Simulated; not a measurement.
**ScAlN2: what a guessed cell relaxes into**

Where does this trial cell of ScAlN2 go when cell and atoms are let free?

Program: an electronic-structure code. Level of theory: DFT PBE, scalar-relativistic, plane waves, PAW. These are calculated values, not measurements.

### 1 The structure to begin with

The structure is cubic, space group Fd-3m (No. 227). Conventional cell: a = 7.614 Å, b = 7.614 Å, c = 7.614 Å, α = 90.00°, β = 90.00°, γ = 90.00°. Around Sc (site symmetry -43m) lie 4 N at 1.65 Å. Al (site symmetry -43m) is surrounded by 12 N at 3.16 Å and 4 Al at 3.30 Å and 4 Sc at 3.30 Å. N (site symmetry -3m) has 2 Sc at 1.65 Å as nearest neighbours.

As a file:

```xyz
8
Lattice="0.0000 3.8071 3.8071 3.8071 0.0000 3.8071 3.8071 3.8071 0.0000" Properties=species:S:1:pos:R:3 pbc="T T T"
Sc    0.0000    0.0000    0.0000
Sc    1.9036    1.9036    1.9036
Al    5.7107    5.7107    5.7107
Al    3.8071    3.8071    3.8071
N     0.9518    0.9518    0.9518
N     2.8553    2.8553    0.9518
N     2.8553    0.9518    2.8553
N     0.9518    2.8553    2.8553
```

The cell is invented: random cell by space group and Wyckoff sites (Fd-3m, No. 227). The dimensions are guesses.

### 2 A first look at the guess

Input file input.yaml:

```yaml
crystal:
  lattice:
    - [0.0, 3.80710771, 3.80710771]
    - [3.80710771, 0.0, 3.80710771]
    - [3.80710771, 3.80710771, 0.0]
  atoms:
    - { symbol: Sc, position: [0.0, 0.0, 0.0] }
    - { symbol: Sc, position: [0.25, 0.25, 0.25] }
    - { symbol: Al, position: [0.75, 0.75, 0.75] }
    - { symbol: Al, position: [0.5, 0.5, 0.5] }
    - { symbol: "N", position: [0.125, 0.125, 0.125] }
    - { symbol: "N", position: [0.125, 0.125, 0.625] }
    - { symbol: "N", position: [0.125, 0.625, 0.125] }
    - { symbol: "N", position: [0.625, 0.125, 0.125] }
basis:
  ecutwfc: 420
kpoints:
  mp_grid: { grid: [4, 4, 4] }
hamiltonian:
  xc: pbe
scf:
  occupations: { method: gaussian, width: 0.1 }
  lower_state_search: "off"
output:
  forces: true
  stress: true
  eigenvalues: true
```

Launch:

```sh
$ dft run input.yaml --threads 1 --pin off --max-ram 2560MiB --backend cpu --events-out ev --progress --plain --runs-dir out
```

What it wrote (excerpt; [...] marks lines left out):

```text
[...]
SCF converged after 9 iterations
Free energy (F): -6861.461601 eV
[...]
E sigma→0 (E₀):  -6861.438724 eV
Entropy (-TS):   -0.045754 eV (-5.719 meV/atom)
Fermi energy:    7.267679 eV
[...]
--- Forces (eV/Å), atoms counted from 1 ---
  atom   1  Sc    -0.00000000    -0.00000000     0.00000000
  atom   2  Sc    -0.00000000     0.00000000     0.00000000
  atom   3  Al     0.00000000     0.00000000     0.00000000
  atom   4  Al    -0.00000000     0.00000000     0.00000000
  atom   5  N      0.00000000     0.00000000     0.00000000
  atom   6  N      0.00000000    -0.00000000     0.00000000
  atom   7  N      0.00000000    -0.00000000     0.00000000
  atom   8  N      0.00000000     0.00000000    -0.00000000
[...]
--- Stress (GPa, compression-positive) ---
       67.788168      -0.000000      -0.000000
        0.000000      67.788168       0.000000
       -0.000000       0.000000      67.788168
  P = ⅓ Tr σ = 67.7882 GPa (677.882 kbar)
--- Band table (eV; the first three rows and the last of 8) ---
[...]
```

It took 2.1 s on 1 thread of Arm Neoverse V2, shared host; peak memory 0.35 GiB.

The probe gives pressure 67.8 GPa, largest force 0.00 eV/Å, gap on this mesh none (metal). A cheap, loose relaxation comes first.

### 3 Spin check on a coarse mesh

Changes to input.yaml since step 2:

```diff
@@ -10,6 +10,6 @@
     - { symbol: Al, position: [0.5, 0.5, 0.5] }
-    - { symbol: "N", position: [0.125, 0.125, 0.125] }
-    - { symbol: "N", position: [0.125, 0.125, 0.625] }
-    - { symbol: "N", position: [0.125, 0.625, 0.125] }
-    - { symbol: "N", position: [0.625, 0.125, 0.125] }
+    - { symbol: "N", position: [0.125, 0.125, 0.125], spin: 1.0 }
+    - { symbol: "N", position: [0.125, 0.125, 0.625], spin: 1.0 }
+    - { symbol: "N", position: [0.125, 0.625, 0.125], spin: 1.0 }
+    - { symbol: "N", position: [0.625, 0.125, 0.125], spin: 1.0 }
 basis:
@@ -27 +27,4 @@
   eigenvalues: true
+  populations: true
+magnetization:
+  spin_polarized: true
```

Launch:

```sh
$ dft run input.yaml --threads 1 --pin off --max-ram 2560MiB --backend cpu --events-out ev --progress --plain --runs-dir out
```

What it wrote (excerpt; [...] marks lines left out):

```text
[...]
SCF converged after 17 iterations
Magnetization: 3.4486 μB (25.7243 up, 22.2757 down)
Absolute magnetization: 3.4931 μB (∫|ρ↑−ρ↓|, with the PAW one-centre terms)
Spin contamination: 0.0361 ħ² per cell (⟨S²⟩ above its minimum at these occupations)
[...]
Free energy (F): -6861.611900 eV
[...]
E sigma→0 (E₀):  -6861.594714 eV
Entropy (-TS):   -0.034371 eV (-4.296 meV/atom)
Fermi energy:    7.021594 eV
[...]
  P = ⅓ Tr σ = 67.4746 GPa (674.746 kbar)
--- Band table (eV; the first three rows and the last of 16) ---
[...]
--- Löwdin populations: 8 sites ---
  site symbol       q [e]    m [muB]
     0     Sc     10.8080     0.2731
     1     Sc     10.8080     0.2731
     2     Al      2.5641    -0.0182
     3     Al      2.5641    -0.0182
     4      N      5.2781     0.7306
     5      N      5.2781     0.7306
     6      N      5.2781     0.7306
     7      N      5.2781     0.7306
  spilling = 0.002983 (of n_electrons = 48.000000)
```

Wall time 7.4 s (1 thread of Arm Neoverse V2, shared host); peak memory 0.4 GiB.

Per atom:

| atom | moment in the atom's sphere (μB) | Löwdin electrons |
| --- | --- | --- |
| Sc1 | 0.22 | 10.81 |
| Sc2 | 0.22 | 10.81 |
| Al3 | -0.01 | 2.56 |
| Al4 | -0.01 | 2.56 |
| N5 | 0.51 | 5.28 |
| N6 | 0.51 | 5.28 |
| N7 | 0.51 | 5.28 |
| N8 | 0.51 | 5.28 |

The same cell is solved with trial moments on N. The largest site moment that stays is 0.51 μB and the cell's total 3.45 μB. The workflow keeps spin only above 0.25 μB on a site, so spin is kept from here on.

(Continued in part 2 of 3.)
